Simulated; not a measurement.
**C₂H₅BTe: geometry optimisation**

The task: find the minimum of C₂H₅BTe nearest to the start.

The runs use an electronic-structure code; RKS PBE0-D4/def2-SVP.

### 1 Starting geometry

SMILES `B1C[Te]C1`, 9 atoms, charge 0, spin multiplicity 1.

Atoms are counted from 1 here; the program's logs count them from 0.

Bond lengths: B1–C2 1.567 Å, B1–Te3 2.349 Å, B1–C4 1.567 Å, B1–H5 1.216 Å, C2–Te3 2.265 Å, C2–H6 1.105 Å, C2–H7 1.105 Å, Te3–C4 2.265 Å, C4–H8 1.105 Å, C4–H9 1.105 Å. Angles: C2–B1–Te3 67.3°, C2–B1–C4 110.7°, C2–B1–H5 123.5°, Te3–B1–C4 67.3°, Te3–B1–H5 119.2°, C4–B1–H5 123.5°, B1–C2–Te3 73.1°, B1–C2–H6 120.8°, B1–C2–H7 121.8°, Te3–C2–H6 113.9°, Te3–C2–H7 104.8°, H6–C2–H7 112.9°, B1–Te3–C2 39.6°, B1–Te3–C4 39.6°, C2–Te3–C4 69.4°, B1–C4–Te3 73.1°, B1–C4–H8 120.8°, B1–C4–H9 121.8° and more.

Geometry (Å):

```mol
C2H5BTe
  3D, bonds by distance, orders not assigned

  9 10  0  0  0  0  0  0  0  0999 V2000
   -0.4354    0.1351   -0.5988 B   0  0
    0.8803    0.9255   -0.2850 C   0  0
    1.2855   -1.2490    0.2026 Te  0  0
   -0.8743   -0.7223    0.6368 C   0  0
   -0.8619   -0.0401   -1.7237 H   0  0
    1.5087    1.3253   -1.1008 H   0  0
    1.0235    1.4607    0.6708 H   0  0
   -1.5735   -1.5693    0.5184 H   0  0
   -0.8643   -0.3122    1.6626 H   0  0
  1  2  8  0
  1  3  8  0
  1  4  8  0
  1  5  8  0
  2  3  8  0
  2  6  8  0
  2  7  8  0
  3  4  8  0
  4  8  8  0
  4  9  8  0
M  END
```

### 2 Relaxation

File input.yaml:

```yaml
crystal:
  periodic: [false, false, false]
  atoms:
    - { symbol: B, position_ang: [-0.435436, 0.135091, -0.598759] }
    - { symbol: C, position_ang: [0.88026, 0.925504, -0.285017] }
    - { symbol: Te, position_ang: [1.285496, -1.249039, 0.202596] }
    - { symbol: C, position_ang: [-0.874271, -0.722302, 0.636774] }
    - { symbol: H, position_ang: [-0.86193, -0.040092, -1.723736] }
    - { symbol: H, position_ang: [1.508668, 1.325298, -1.100816] }
    - { symbol: H, position_ang: [1.023543, 1.460746, 0.67081] }
    - { symbol: H, position_ang: [-1.573464, -1.569286, 0.51843] }
    - { symbol: H, position_ang: [-0.864266, -0.312221, 1.662617] }
basis:
  gaussian: { orbitals: def2-SVP }
hamiltonian:
  xc: pbe0
  dispersion: d4
output:
  forces: true
relax:
  f_tol: 0.003
  max_steps: 120
```

Launch:

```sh
$ dft run input.yaml --threads 1 --pin off --max-ram 2560MiB --backend cpu --events-out ev --progress --plain --runs-dir out
```

The log of the run, cut to the lines that bear on the results:

```text
Warning: RAYON_NUM_THREADS=1 ignored (pool sized by the plan → 1); use --threads N
[...]
Functional definition: PBE0
[...]
1150 factors; integrals over basis functions are off by at most 2.6e-4 eV
[...]
mean field -10119.11035141 eV, -371.8704464351 hartree, gradient 1.4e-5 eV, S^2 0.000000; 0 other end points of the search recorded, 0 dependent functions left out
[...]
reference -10119.11037643 eV, -371.8704473544 hartree; 23, 23 occupied and 70, 70 virtual orbitals, 1150 factors
relax step   1: F+E_penalty+E_count = -10119.29049398 eV  Δ(F+E_penalty+E_count) = +0.000e0 eV  max|allowed force component| = 3.078e-1 eV/Å  Δτ_max = 0.0000 Å  (28 SCF iters, accepted)
[...]
relax step   7: F+E_penalty+E_count = -10119.30573722 eV  Δ(F+E_penalty+E_count) = -2.990e-5 eV  max|allowed force component| = 4.390e-3 eV/Å  Δτ_max = 0.0017 Å  (24 SCF iters, accepted)
[...]
relax step   8: F+E_penalty+E_count = -10119.30574023 eV  Δ(F+E_penalty+E_count) = -3.007e-6 eV  max|allowed force component| = 1.943e-3 eV/Å  Δτ_max = 0.0006 Å  (20 SCF iters, accepted)
1150 factors; integrals over basis functions are off by at most 2.5e-4 eV
[...]
mean field -10119.12544756 eV, -371.8710012084 hartree, gradient 2.8e-5 eV, S^2 0.000000; 1 other end points of the search recorded, 0 dependent functions left out
[...]
reference -10119.12547248 eV, -371.8710021239 hartree; 23, 23 occupied and 70, 70 virtual orbitals, 1150 factors
Total energy: -10119.30576514 eV, -371.8776277573 hartree
Atom 0 at    -0.438168     0.141570    -0.592384 Å, force    -0.000971    -0.000053    -0.001943 eV/Å
Atom 1 at     0.880953     0.912616    -0.282393 Å, force     0.001709     0.001080     0.000104 eV/Å
Atom 2 at     1.275004    -1.232424     0.212302 Å, force    -0.000075     0.000176     0.000346 eV/Å
Atom 3 at    -0.861735    -0.724057     0.633163 Å, force    -0.000819    -0.001133     0.001369 eV/Å
Atom 4 at    -0.861453    -0.032957    -1.710058 Å, force     0.000518    -0.000010     0.000957 eV/Å
Atom 5 at     1.497311     1.309862    -1.097517 Å, force    -0.000705     0.000100     0.000167 eV/Å
Atom 6 at     1.019166     1.453838     0.661268 Å, force     0.000072    -0.000478    -0.000381 eV/Å
Atom 7 at    -1.559265    -1.560711     0.508299 Å, force     0.000038     0.000624    -0.000176 eV/Å
Atom 8 at    -0.863212    -0.314038     1.650218 Å, force     0.000233    -0.000305    -0.000444 eV/Å
Dipole moment:     0.092495     0.014961     0.202794 e Å
```

Wall time 43 s (1 thread of Arm Neoverse V1, shared host); peak memory 0.2 GiB.

Step by step:

```
step  energy from step 1 (eV)  largest force component (eV/Å)
   1                   0.0000                          0.3078
   2                  -0.0137                          0.0852
   3                  -0.0144                          0.0537
   4                  -0.0151                          0.0446
   5                  -0.0152                          0.0229
   6                  -0.0152                          0.0133
   7                  -0.0152                          0.0044
   8                  -0.0152                          0.0019
```

Bond lengths before and after, largest changes first:

```
  bond  before (Å)  after (Å)  change (Å)
C2–Te3       2.265      2.236      -0.029
Te3–C4       2.265      2.236      -0.029
B1–Te3       2.349      2.339      -0.011
 C2–H6       1.105      1.096      -0.008
 C4–H8       1.105      1.096      -0.008
 C4–H9       1.105      1.097      -0.008
 C2–H7       1.105      1.097      -0.008
 B1–H5       1.216      1.208      -0.008
```

### 3 Results

```
             quantity      value
        energy gained  0.0152 eV
root mean square move    0.016 Å
        dipole moment     1.07 D
```

Bond lengths: B1–C2 1.559 Å, B1–Te3 2.339 Å, B1–C4 1.559 Å, B1–H5 1.208 Å, C2–Te3 2.236 Å, C2–H6 1.096 Å, C2–H7 1.097 Å, Te3–C4 2.236 Å, C4–H8 1.096 Å, C4–H9 1.097 Å. Angles: C2–B1–Te3 66.6°, C2–B1–C4 110.4°, C2–B1–H5 123.5°, Te3–B1–C4 66.6°, Te3–B1–H5 119.4°, C4–B1–H5 123.5°, B1–C2–Te3 73.7°, B1–C2–H6 120.5°, B1–C2–H7 121.5°, Te3–C2–H6 114.4°, Te3–C2–H7 105.1°, H6–C2–H7 113.0°, B1–Te3–C2 39.8°, B1–Te3–C4 39.8°, C2–Te3–C4 69.8°, B1–C4–Te3 73.7°, B1–C4–H8 120.5°, B1–C4–H9 121.5° and more. No frequencies were computed here.
